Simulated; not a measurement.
# ScHg: structure types compared, part 3 of 3

Aim: relax 2 candidate structures of ScHg by the same steps and rank them by energy.

DFT PBE, scalar-relativistic, plane waves, PAW.

**7. Rough relaxation on the coarse mesh (candidate B)**

The input, input.yaml:

```yaml
crystal:
  lattice:
    - [3.6207232314, 0.0, 0.0]
    - [-1.8103616157, 3.1356382985, 0.0]
    - [0.0, 0.0, 3.5314673161]
  atoms:
    - { symbol: Sc, position: [0.0, 0.0, 0.0] }
    - { symbol: Hg, position: [0.6666666667, 0.3333333333, 0.5] }
basis:
  ecutwfc: 420
kpoints:
  mp_grid: { grid: [6, 6, 6] }
hamiltonian:
  xc: pbe
scf:
  occupations: { method: gaussian, width: 0.1 }
  lower_state_search: "off"
output:
  forces: true
  stress: true
  eigenvalues: true
relax:
  adjacent_minimum: "off"
  f_tol: 0.04
  max_steps: 70
  cell: { stress_tol: 0.4 }
```

Run with:

```sh
dft run input.yaml --threads 1 --pin off --max-ram 2560MiB --backend cpu --events-out ev --progress --plain --runs-dir out
```

The log of the run:

```text
Warning: RAYON_NUM_THREADS=1 ignored (pool sized by the plan → 1); use --threads N
Engine: dft, aarch64-unknown-linux-gnu
Pseudopotentials: kind: paw
Pseudopotential: Sc, paw, valence charge 11, recommended cutoff 420 eV (normal), Sc.paw
Pseudopotential: Hg, paw, valence charge 20, recommended cutoff 420 eV (normal), Hg.paw
Functional definition: PBE
  parameter kappa = 0.804
  parameter beta = 0.06672455060314922
  exchange = pbe_x(kappa = kappa, mu = beta*pi^2/3)
  correlation = pbe_c(beta = beta)
Crystal: 2 atoms, lattice volume = 40.094 Å³
Basis set: ecut = 420 eV, 767 PW (Γ), exchange–correlation on 50×50×48 points (8 copies of the dense FFT grid, shifted against one another)
Bands: 20, of which v1, the nominal top of the filled ones, is band 16 counted from 1 (15 counted from 0)
Symmetry: 12 space group operations
Space group: P-6m2 (ITA 187), of the structure as read, at distance tolerance 3.4e-5 Å
k-points: 28 of 216 (time reversal used)
Non-local potential: Sc, projectors of the file, l = 0: 3, l = 1: 2, l = 2: 3, l = 3: 1
Non-local potential: Hg, projectors of the file, l = 0: 3, l = 1: 2, l = 2: 2, l = 3: 1
PAW form: soft (Blöchl's): semilocal exchange-correlation on the pseudo side does not see the compensation charge
PAW one-centre angular grid: Sc, 590 points (default); XC on 64 Gauss nodes
PAW one-centre angular grid: Hg, 590 points (default); XC on 64 Gauss nodes
Initial density: superposition of atomic densities (neutral atoms: chi_scale 0, normalization atom), corrected by the library's trained network
Initial wavefunctions: pseudopotential atomic-orbital guess
Functional: x = pbe(κ = 0.804, μ = 0.2195149727645171), c = pbe(β = 0.06672455060314922)
SCF iter   1: F=—  HF=-15949.062374 eV  |F-HF|=—  |Δ(HF+E_count)|=         —  Δρ=3.53e-3  dr2=3.52e-3  ethr=1.77e-3  ⟨swp⟩=4.4  Hψ=2150  notcnv=0
preconditioner: auto → none  [metal: Δε(μ)=0.018 eV  Ē_g=8.430 eV  σ=0.100 eV  W_gap=0.10  n_scr=8 (ndim 8)  ℏωp=22.7 eV  f_vac=0.000  D(μ)=3.17/eV (n_scr^D=28)  sad-step TF]
SCF iter   2: F=—  HF=-15949.063264 eV  |F-HF|=—  |Δ(HF+E_count)|=   8.90e-4  Δρ=2.15e-3  dr2=1.40e-3  ethr=1.14e-5  ⟨swp⟩=1.9  Hψ=835  notcnv=0
SCF iter   3: F=—  HF=-15949.063518 eV  |F-HF|=—  |Δ(HF+E_count)|=   2.54e-4  Δρ=3.80e-4  dr2=6.21e-5  ethr=4.51e-6  ⟨swp⟩=2.1  Hψ=670  notcnv=0
SCF iter   4: F=—  HF=-15949.063502 eV  |F-HF|=—  |Δ(HF+E_count)|=   1.55e-5  Δρ=1.14e-4  dr2=4.15e-6  ethr=2.00e-7  ⟨swp⟩=2.0  Hψ=763  notcnv=0
SCF iter   5: F=—  HF=-15949.063502 eV  |F-HF|=—  |Δ(HF+E_count)|=   1.96e-7  Δρ=1.88e-5  dr2=1.23e-7  ethr=1.34e-8  ⟨swp⟩=2.0  Hψ=755  notcnv=0
SCF iter   6: F=-15949.063502 eV  HF=-15949.063502 eV  |F-HF|=6.86e-10  |Δ(HF+E_count)|=   1.33e-8  Δρ=3.39e-6  dr2=3.74e-9  ethr=3.23e-10  ⟨swp⟩=4.4  Hψ=1780  notcnv=0
SCF 1 converged in 6 iterations: F = -15949.063502 eV  dr2 = 3.74e-9
relax step   1: F+E_penalty+E_count = -15949.06350202 eV  Δ(F+E_penalty+E_count) = +0.000e0 eV  max|allowed force component| = 4.163e-17 eV/Å  Δτ_max = 0.0000 Å  P = +20.860 GPa  Ω = 40.094 Å³  (6 SCF iters, dr2 threshold 1.00e-7 eV, accepted)
Crystal: 2 atoms, lattice volume = 44.848 Å³
Basis set: ecut = 420 eV, 889 PW (Γ), exchange–correlation on 50×50×48 points (8 copies of the dense FFT grid, shifted against one another)
Initial density: handed on by an earlier stage of this run
Initial wavefunctions: those handed on with the density
iter 1 solved again at ethr=6.18e-4 eV; its pass at ethr=3.10e-3 eV (dr2=1.91e-1 eV) is discarded
SCF iter   1: F=—  HF=-15949.538696 eV  |F-HF|=—  |Δ(HF+E_count)|=         —  Δρ=1.44e-2  dr2=1.96e-1  ethr=6.18e-4  ⟨swp⟩=1.0  Hψ=2859  notcnv=0
preconditioner: auto → none  [metal: Δε(μ)=0.035 eV  Ē_g=8.327 eV  σ=0.100 eV  W_gap=0.19  n_scr=8 (ndim 8)  ℏωp=21.5 eV  f_vac=0.000  D(μ)=2.64/eV (n_scr^D=20)]
SCF iter   2: F=—  HF=-15949.485831 eV  |F-HF|=—  |Δ(HF+E_count)|=   5.29e-2  Δρ=4.13e-3  dr2=5.52e-3  ethr=6.18e-4  ⟨swp⟩=2.0  Hψ=897  notcnv=0
SCF iter   3: F=—  HF=-15949.484128 eV  |F-HF|=—  |Δ(HF+E_count)|=   1.70e-3  Δρ=1.14e-3  dr2=5.19e-4  ethr=1.78e-5  ⟨swp⟩=2.4  Hψ=1130  notcnv=0
SCF iter   4: F=—  HF=-15949.484043 eV  |F-HF|=—  |Δ(HF+E_count)|=   8.58e-5  Δρ=2.92e-4  dr2=1.83e-5  ethr=1.67e-6  ⟨swp⟩=2.0  Hψ=713  notcnv=0
SCF iter   5: F=—  HF=-15949.484134 eV  |F-HF|=—  |Δ(HF+E_count)|=   9.14e-5  Δρ=3.17e-5  dr2=3.48e-7  ethr=5.90e-8  ⟨swp⟩=2.9  Hψ=980  notcnv=0
SCF iter   6: F=-15949.484134 eV  HF=-15949.484134 eV  |F-HF|=6.95e-9  |Δ(HF+E_count)|=   1.51e-7  Δρ=5.40e-6  dr2=1.75e-8  ethr=6.45e-10  ⟨swp⟩=5.4  Hψ=2165  notcnv=0
SCF 2 converged in 6 iterations: F = -15949.484134 eV  dr2 = 1.75e-8
relax step   2: F+E_penalty+E_count = -15949.48413414 eV  Δ(F+E_penalty+E_count) = -4.206e-1 eV  max|allowed force component| = 1.041e-17 eV/Å  Δτ_max = 0.0000 Å  P = +7.506 GPa  Ω = 44.848 Å³  energy of the carried Pulay correction = -1.384e-3 eV  (6 SCF iters, dr2 threshold 2.00e-7 eV, accepted)
Crystal: 2 atoms, lattice volume = 47.444 Å³
Basis set: ecut = 420 eV, 913 PW (Γ), exchange–correlation on 50×50×48 points (8 copies of the dense FFT grid, shifted against one another)
iter 1 solved again at ethr=1.68e-4 eV; its pass at ethr=3.10e-3 eV (dr2=5.22e-2 eV) is discarded
SCF iter   1: F=—  HF=-15949.615261 eV  |F-HF|=—  |Δ(HF+E_count)|=         —  Δρ=7.42e-3  dr2=5.23e-2  ethr=1.68e-4  ⟨swp⟩=1.0  Hψ=2907  notcnv=0
preconditioner: auto → Kerker (q_TF=auto, 2.541 Å⁻¹)  [metal: Δε(μ)=0.019 eV  Ē_g=7.819 eV  σ=0.100 eV  W_gap=0.11  n_scr=20 (ndim 8)  ℏωp=20.9 eV  f_vac=0.000  D(μ)=2.61/eV (n_scr^D=20)]
SCF iter   2: F=—  HF=-15949.603289 eV  |F-HF|=—  |Δ(HF+E_count)|=   1.20e-2  Δρ=3.04e-3  dr2=8.60e-3  ethr=1.68e-4  ⟨swp⟩=2.4  Hψ=796  notcnv=0
SCF iter   3: F=—  HF=-15949.601123 eV  |F-HF|=—  |Δ(HF+E_count)|=   2.17e-3  Δρ=1.31e-3  dr2=7.95e-4  ethr=2.77e-5  ⟨swp⟩=2.1  Hψ=756  notcnv=0
SCF iter   4: F=—  HF=-15949.600944 eV  |F-HF|=—  |Δ(HF+E_count)|=   1.78e-4  Δρ=2.51e-4  dr2=4.56e-5  ethr=2.57e-6  ⟨swp⟩=2.4  Hψ=1064  notcnv=0
SCF iter   5: F=—  HF=-15949.601109 eV  |F-HF|=—  |Δ(HF+E_count)|=   1.65e-4  Δρ=8.60e-5  dr2=4.30e-6  ethr=1.47e-7  ⟨swp⟩=2.0  Hψ=752  notcnv=0
SCF iter   6: F=—  HF=-15949.601109 eV  |F-HF|=—  |Δ(HF+E_count)|=   1.83e-7  Δρ=1.93e-5  dr2=2.03e-7  ethr=1.39e-8  ⟨swp⟩=2.0  Hψ=623  notcnv=0
SCF iter   7: F=-15949.601109 eV  HF=-15949.601109 eV  |F-HF|=6.71e-10  |Δ(HF+E_count)|=   3.69e-8  Δρ=4.94e-6  dr2=1.25e-8  ethr=6.45e-10  ⟨swp⟩=4.2  Hψ=1721  notcnv=0
SCF 3 converged in 7 iterations: F = -15949.601109 eV  dr2 = 1.25e-8
relax step   3: F+E_penalty+E_count = -15949.60110929 eV  Δ(F+E_penalty+E_count) = -1.170e-1 eV  max|allowed force component| = 1.850e-17 eV/Å  Δτ_max = 0.0000 Å  P = +2.311 GPa  Ω = 47.444 Å³  energy of the carried Pulay correction = -2.080e-3 eV  (7 SCF iters, dr2 threshold 2.00e-7 eV, accepted)
[... from here on, the SCF cycles and remarks between the steps are left out ...]
relax step   4: F+E_penalty+E_count = -15949.65297766 eV  Δ(F+E_penalty+E_count) = -5.187e-2 eV  max|allowed force component| = 1.619e-17 eV/Å  Δτ_max = 0.0000 Å  P = +0.037 GPa  Ω = 48.465 Å³  energy of the carried Pulay correction = -2.346e-3 eV  (6 SCF iters, dr2 threshold 2.00e-7 eV, accepted)
relax step   5: F+E_penalty+E_count = -15949.68493101 eV  Δ(F+E_penalty+E_count) = -3.195e-2 eV  max|allowed force component| = 5.204e-18 eV/Å  Δτ_max = 0.0000 Å  P = -1.087 GPa  Ω = 48.335 Å³  energy of the carried Pulay correction = -2.319e-3 eV  (6 SCF iters, dr2 threshold 2.00e-7 eV, accepted)
relax step   6: F+E_penalty+E_count = -15949.69174076 eV  Δ(F+E_penalty+E_count) = -6.810e-3 eV  max|allowed force component| = 4.626e-18 eV/Å  Δτ_max = 0.0000 Å  P = -0.963 GPa  Ω = 47.619 Å³  energy of the carried Pulay correction = -2.138e-3 eV  (6 SCF iters, dr2 threshold 2.00e-7 eV, accepted)
relax step   7: F+E_penalty+E_count = -15949.69357943 eV  Δ(F+E_penalty+E_count) = -1.839e-3 eV  max|allowed force component| = 9.252e-18 eV/Å  Δτ_max = 0.0000 Å  P = -0.313 GPa  Ω = 47.117 Å³  energy of the carried Pulay correction = -2.009e-3 eV  (6 SCF iters, dr2 threshold 2.00e-7 eV, accepted)
relax step   8: F+E_penalty+E_count = -15949.69381025 eV  Δ(F+E_penalty+E_count) = -2.308e-4 eV  max|allowed force component| = 1.156e-17 eV/Å  Δτ_max = 0.0000 Å  P = -0.006 GPa  Ω = 46.957 Å³  energy of the carried Pulay correction = -1.967e-3 eV  (5 SCF iters, dr2 threshold 2.00e-7 eV, accepted)
relax step   9: F+E_penalty+E_count = -15949.72379409 eV  Δ(F+E_penalty+E_count) = -2.998e-2 eV  max|allowed force component| = 1.850e-17 eV/Å  Δτ_max = 0.0000 Å  P = +1.068 GPa  Ω = 46.957 Å³  stress off target by 2.87e0 GPa  SCF on the basis re-selected at this cell (its energy is not comparable with the rows above)  (7 SCF iters)
relax step  10: F+E_penalty+E_count = -15949.74259623 eV  Δ(F+E_penalty+E_count) = -1.880e-2 eV  max|allowed force component| = 8.674e-18 eV/Å  Δτ_max = 0.0000 Å  P = +0.806 GPa  Ω = 46.678 Å³  energy of the carried Pulay correction = +6.744e-5 eV  (6 SCF iters, dr2 threshold 2.00e-7 eV, accepted)
relax step  11: F+E_penalty+E_count = -15949.74667330 eV  Δ(F+E_penalty+E_count) = -4.077e-3 eV  max|allowed force component| = 8.674e-18 eV/Å  Δτ_max = 0.0000 Å  P = +0.164 GPa  Ω = 46.649 Å³  energy of the carried Pulay correction = +7.225e-5 eV  (6 SCF iters, dr2 threshold 2.00e-7 eV, accepted)
relax step  12: F+E_penalty+E_count = -15949.74822759 eV  Δ(F+E_penalty+E_count) = -1.554e-3 eV  max|allowed force component| = 5.840e-17 eV/Å  Δτ_max = 0.0000 Å  P = -0.077 GPa  Ω = 47.035 Å³  energy of the carried Pulay correction = -2.342e-5 eV  (5 SCF iters, dr2 threshold 2.00e-7 eV, accepted)
Basis set: ecut = 420 eV, 933 PW (Γ), exchange–correlation on 48×48×64 points (8 copies of the dense FFT grid, shifted against one another)
iter 1 solved again at ethr=2.02e-8 eV; its pass at ethr=3.10e-3 eV (dr2=6.25e-6 eV) is discarded
SCF iter   1: F=—  HF=-15949.748169 eV  |F-HF|=—  |Δ(HF+E_count)|=         —  Δρ=2.08e-4  dr2=1.09e-6  ethr=2.02e-8  ⟨swp⟩=3.1  Hψ=3686  notcnv=0
preconditioner: auto → Kerker (q_TF=auto, 2.545 Å⁻¹)  [metal: Δε(μ)=0.009 eV  Ē_g=7.410 eV  σ=0.100 eV  W_gap=0.05  n_scr=20 (ndim 8)  ℏωp=21.0 eV  f_vac=0.000  D(μ)=2.48/eV (n_scr^D=22)]
SCF iter   2: F=—  HF=-15949.748227 eV  |F-HF|=—  |Δ(HF+E_count)|=   5.79e-5  Δρ=1.06e-4  dr2=2.86e-7  ethr=3.53e-9  ⟨swp⟩=1.3  Hψ=602  notcnv=0
SCF iter   3: F=—  HF=-15949.748250 eV  |F-HF|=—  |Δ(HF+E_count)|=   2.26e-5  Δρ=5.54e-6  dr2=1.19e-8  ethr=9.21e-10  ⟨swp⟩=2.0  Hψ=751  notcnv=0
SCF iter   4: F=—  HF=-15949.748250 eV  |F-HF|=—  |Δ(HF+E_count)|=   1.79e-8  Δρ=2.23e-6  dr2=2.98e-9  ethr=4.13e-12  ⟨swp⟩=4.2  Hψ=1805  notcnv=0
SCF iter   5: F=-15949.748250 eV  HF=-15949.748250 eV  |F-HF|=6.18e-11  |Δ(HF+E_count)|=   3.53e-9  Δρ=4.72e-7  dr2=1.48e-10  ethr=4.13e-12  ⟨swp⟩=4.1  Hψ=1752  notcnv=0
SCF 13 converged in 5 iterations: F = -15949.748250 eV  dr2 = 1.48e-10
relax step  13: F+E_penalty+E_count = -15949.74824983 eV  Δ(F+E_penalty+E_count) = -2.224e-5 eV  max|allowed force component| = 5.204e-17 eV/Å  Δτ_max = 0.0000 Å  P = -0.079 GPa  Ω = 47.035 Å³  stress off target by 1.29e-1 GPa  SCF on the basis re-selected at this cell (its energy is not comparable with the rows above)  (5 SCF iters)
basis re-selected at this cell: Δ(F+E_penalty+E_count) = -2.224e-5 eV, ΔP = -0.002 GPa vs the last step (what re-selecting the basis moved, of the pressure what is left beyond the Pulay correction that the steps carried, after the strain that the cell walked since its last selection, with what the two solves' SCF thresholds leave and, on support functions, any second-order correction that the steps lacked; it is no measure of the basis error at this ecutwfc). The dense FFT grid was sized anew with the basis: this SCF ran on 24×24×32 points, the steps before it on 24×24×30, so part of this shift can come from that change (see relax.cell in the input reference). This SCF's stress stands 1.29e-1 GPa from its target on what of the cell is left free (relax.cell.stress_tol is 4.00e-1 GPa) and its largest allowed force component is 5.20e-17 eV/Å (relax.f_tol is 4.00e-2 eV/Å): within both
SCF converged after 5 iterations
Free energy (F): -15949.748250 eV
Harris-Foulkes:  -15949.748250 eV  (|F-HF|=6.18e-11)
Internal energy: -15949.735832 eV  (E = F + TS)
E sigma→0 (E₀):  -15949.742041 eV
Entropy (-TS):   -0.012418 eV (-6.209 meV/atom)
Fermi energy:    12.675849 eV
--- Per-component energies (eV) ---
  E_band       = -576.788406
  E_kinetic    = 864.407186
  E_local      = -3600.259165  (includes V_loc(G=0)·N_el)
  E_nonlocal   = 152.309535
  E_hartree    = 1477.670778
  E_xc         = -325.929544
  E_vxc        = -393.043341  (∫ρ·V_xc dr)
  E_paw        = -10898.359615  (= ΣΔE_a)
  E_vpaw       = -555.545139  (= ΣTr[D̂ρ^β])
  E_aug_tail   = 0.000943  (compensation charges beyond the density's cutoff)
  E_ewald      = -3619.575951
  E_smearing   = -0.012418  (= −TS)
  E_closure    = 0.000000  (closes the sum)
  Σ components = -15949.748250   (vs F -15949.748250, Δ=0.00e0)
--- Forces (eV/Å), atoms counted from 1 ---
  atom   1  Sc     0.00000000     0.00000000    -0.00000000
  atom   2  Hg     0.00000000    -0.00000000     0.00000000
  max |Σ_I F_I| component: 7.17e-17 eV/Å
--- Stress (GPa, compression-positive) ---
       -0.128907       0.000000      -0.000000
        0.000000      -0.128907       0.000000
       -0.000000       0.000000       0.020019
  P = ⅓ Tr σ = -0.0793 GPa (-0.793 kbar)
--- Band table (eV; the first three rows and the last of 28) ---
  k-point 0: bands = ["-102.5960", "-51.0204", "-50.9967", "-50.9967", "-37.3948", "-16.0176", "-15.9204", "-15.9204", "4.6365", "5.1258", "5.4664", "5.4664", "5.7152", "5.7152", "12.2832", "13.3411", "13.7621", "13.7621", "14.9138", "14.9138"]
  k-point 1: bands = ["-102.5960", "-51.0205", "-50.9966", "-50.9966", "-37.3946", "-16.0209", "-15.9204", "-15.9204", "4.7588", "5.2691", "5.4561", "5.4561", "5.7118", "5.7118", "11.1752", "13.6012", "13.8233", "13.8233", "14.9091", "14.9091"]
  k-point 2: bands = ["-102.5960", "-51.0205", "-50.9966", "-50.9966", "-37.3943", "-16.0275", "-15.9204", "-15.9204", "4.9102", "5.4393", "5.4393", "5.7011", "5.7011", "5.8171", "9.5127", "13.7191", "13.9771", "13.9771", "14.8639", "14.8639"]
  k-point 27: bands = ["-102.5958", "-51.0195", "-51.0033", "-51.0032", "-37.3743", "-16.0349", "-16.0346", "-15.9982", "5.2698", "5.3333", "5.5941", "5.6579", "5.6963", "9.5754", "11.8255", "11.9447", "13.1118", "13.9251", "14.8316", "16.5195"]
--- Relaxed structure (11 steps of the walk, 11 accepted, 2 SCFs on fresh bases) ---
  F+E_penalty+E_count = -15949.74824983 eV   max|allowed force component| = 5.204e-17 eV/Å   (the final SCF, on the basis selected at the relaxed cell)
  cell:  # Å, volume = 47.0351 Å³
    - [3.4686138566103284, 5.629177672511361e-18, -1.8643493672218785e-17]
    - [-1.7343069283051642, 3.0039077157432588, 9.321746836109396e-18]
    - [-1.818390535625991e-17, 3.914327382910988e-33, 4.51418366873911]
  atoms:
    - { symbol: Sc, position: [-2.775557561562892e-17, -6.87911465667979e-33, -8.010012135529707e-35] }
    - { symbol: Hg, position: [0.6666666666666665, 0.33333333333333326, 0.5] }
```

Run time: 31 s. Hardware: 1 thread of Arm Neoverse V2, shared host; peak memory 0.34 GiB.

Step by step:

| step | energy from step 1 (eV/cell) | largest force component (eV/Å) | pressure (GPa) | volume (Å³) |
| --- | --- | --- | --- | --- |
| 1 | 0.0000 | 0.0000 | 20.86 | 40.09 |
| 2 | -0.4206 | 0.0000 | 7.51 | 44.85 |
| 3 | -0.5376 | 0.0000 | 2.31 | 47.44 |
| 4 | -0.5895 | 0.0000 | 0.04 | 48.46 |
| 5 | -0.6214 | 0.0000 | -1.09 | 48.34 |
| 6 | -0.6282 | 0.0000 | -0.96 | 47.62 |
| 7 | -0.6301 | 0.0000 | -0.31 | 47.12 |
| 8 | -0.6303 | 0.0000 | -0.01 | 46.96 |
| 9 | -0.6603 | 0.0000 | 1.07 | 46.96 |
| 10 | -0.6791 | 0.0000 | 0.81 | 46.68 |
| 11 | -0.6832 | 0.0000 | 0.16 | 46.65 |
| 12 | -0.6847 | 0.0000 | -0.08 | 47.04 |
| 13 | -0.6847 | 0.0000 | -0.08 | 47.04 |

Step 1 is the start. Steps 9, 13 each repeat the geometry before them on a plane-wave basis chosen anew, so the energy can jump there without any move.

|  | before | after | change |
| --- | --- | --- | --- |
| a (Å) | 3.621 | 3.469 | -4.2 % |
| b (Å) | 3.621 | 3.469 | -4.2 % |
| c (Å) | 3.531 | 4.514 | +27.8 % |
| volume (Å³/atom) | 20.05 | 23.52 | +17.3 % |
| shortest distance (Å) | 2.736 | 3.017 | +10.3 % |
| space group (0.01 Å) | P-6m2 | P-6m2 | same |

Forces and stress were held to the start's 12 operations: a distortion of lower symmetry was not tested.

**8. The relaxation (candidate B)**

The input, input.yaml:

```yaml
crystal:
  lattice:
    - [3.4686138566, 0.0, 0.0]
    - [-1.7343069283, 3.0039077157, 0.0]
    - [0.0, 0.0, 4.5141836687]
  atoms:
    - { symbol: Sc, position: [0.0, 0.0, 0.0] }
    - { symbol: Hg, position: [0.6666666667, 0.3333333333, 0.5] }
basis:
  ecutwfc: 420
kpoints:
  mp_grid: { grid: [18, 18, 12] }
hamiltonian:
  xc: pbe
scf:
  occupations: { method: gaussian, width: 0.1 }
output:
  forces: true
  stress: true
  eigenvalues: true
relax:
  adjacent_minimum: "off"
  f_tol: 0.01
  max_steps: 80
  cell: { stress_tol: 0.05 }
```

Run with:

```sh
dft run input.yaml --threads 1 --pin off --max-ram 2560MiB --backend cpu --events-out ev --progress --plain --runs-dir out
```

The log of the run (excerpt; [...] marks lines left out):

```text
Warning: RAYON_NUM_THREADS=1 ignored (pool sized by the plan → 1); use --threads N
[...]
Pseudopotentials: kind: paw
Pseudopotential: Sc, paw, valence charge 11, recommended cutoff 420 eV (normal), Sc.paw
Pseudopotential: Hg, paw, valence charge 20, recommended cutoff 420 eV (normal), Hg.paw
Functional definition: PBE
[...]
Crystal: 2 atoms, lattice volume = 47.035 Å³
[...]
  cell:  # Å, volume = 46.8318 Å³
    - [3.442785540571481, -2.867519112016243e-18, -8.019450587770355e-33]
    - [-1.7213927702857406, 2.9815397379166435, -2.9353226395179975e-33]
    - [-1.043681262086391e-32, -1.043681262086391e-32, 4.562370028752567]
  atoms:
    - { symbol: Sc, position: [-2.7755575615628914e-17, 1.1967974950470637e-33, 0.0] }
    - { symbol: Hg, position: [0.6666666666666666, 0.33333333333333326, 0.49999999999999994] }
```

It took 86 s on 1 thread of Arm Neoverse V2, shared host; peak memory 0.54 GiB.

The steps of the relaxation:

```csv
step,energy from step 1 (eV/cell),largest force component (eV/Å),pressure (GPa),volume (Å³)
1,0.0000,0.0000,-0.07,47.04
2,-0.0010,0.0000,-0.02,46.91
3,-0.0013,0.0000,-0.03,46.83
4,-0.0012,0.0000,-0.03,46.83
```

Step 1 is the start. Step 4 repeats the geometry before it on a plane-wave basis chosen anew for that cell, so its energy need not be comparable with the rows above.

|  | before | after | change |
| --- | --- | --- | --- |
| a (Å) | 3.469 | 3.443 | -0.7 % |
| b (Å) | 3.469 | 3.443 | -0.7 % |
| c (Å) | 4.514 | 4.562 | +1.1 % |
| volume (Å³/atom) | 23.52 | 23.42 | -0.4 % |
| shortest distance (Å) | 3.017 | 3.026 | +0.3 % |
| space group (0.01 Å) | P-6m2 | P-6m2 | same |

The run keeps the 12 symmetry operations of the start, so it could not have lowered the symmetry.

**9. The same system, input altered**

The input, input.yaml:

```yaml
crystal:
  lattice:
    - [3.4427855406, 0.0, 0.0]
    - [-1.7213927703, 2.9815397379, 0.0]
    - [0.0, 0.0, 4.5623700288]
  atoms:
    - { symbol: Sc, position: [0.0, 0.0, 0.0] }
    - { symbol: Hg, position: [0.6666666667, 0.3333333333, 0.5] }
basis:
  ecutwfc: 30
kpoints:
  mp_grid: { grid: [18, 18, 12] }
hamiltonian:
  xc: pbe
scf:
  occupations: { method: gaussian, width: 0.1 }
  max_iter: 80
output:
  forces: true
  eigenvalues: true
  stress: true
```

Run with:

```sh
dft run input.yaml --threads 1 --pin off --max-ram 2560MiB --backend cpu --events-out ev --progress --plain --runs-dir out
```

The log of the run:

```text
Error: inconsistent input (basis.ecutwfc, kpoints): the smallest per-k basis holds n_pw = 14 plane waves (k-point 42, counted from 0 among those solved) but the deck needs at least 17 band(s) per channel, and no run solves more bands than the smallest per-k basis has plane waves; raise basis.ecutwfc until the smallest per-k basis, which caps the automatic band count, holds at least 17 plane waves
```

It took 0.07 s on 1 thread of Arm Neoverse V2, shared host; peak memory 0.074 GiB.

**10. What went wrong**

The run ended at the input check. Its message: «inconsistent input (basis.ecutwfc, kpoints): the smallest per-k basis holds n_pw = 14 plane waves (k-point 42, counted from 0 among those solved) but the deck needs at least 17 band(s) per channel ...»

In the input, basis.ecutwfc is 30. The basis cutoff is far too low: the plane waves can't represent the orbitals near the cores. At this value the smallest basis holds 14 plane waves, fewer than the 17 bands to be solved.

Fix: set basis.ecutwfc to 420.

**11. Ranking**

What follows sums up all 3 parts.

Formation energies count from the elements, computed with the same settings in runs not shown here.

```
candidate                                   start  space group at the end  atoms  volume (Å³/atom)  energy above the lowest (meV/atom)  gap on the mesh (eV)  formation energy (eV/atom)
        B  tungsten carbide type (P-6m2, No. 187)                   P-6m2      2             23.42                                 0.0                  0.00                      -0.244
        A             CoSn type (P6/mmm, No. 191)                  P6/mmm      6             27.20                               122.5                  0.00                      -0.122
```

In words: B (P-6m2) is lowest, 123 meV/atom under A. The ranking holds among these candidates alone. With -0.24 eV/atom the lowest lies under the elements, which doesn't yet make it stable against other compounds of them. Spin-orbit coupling is left out for Hg.
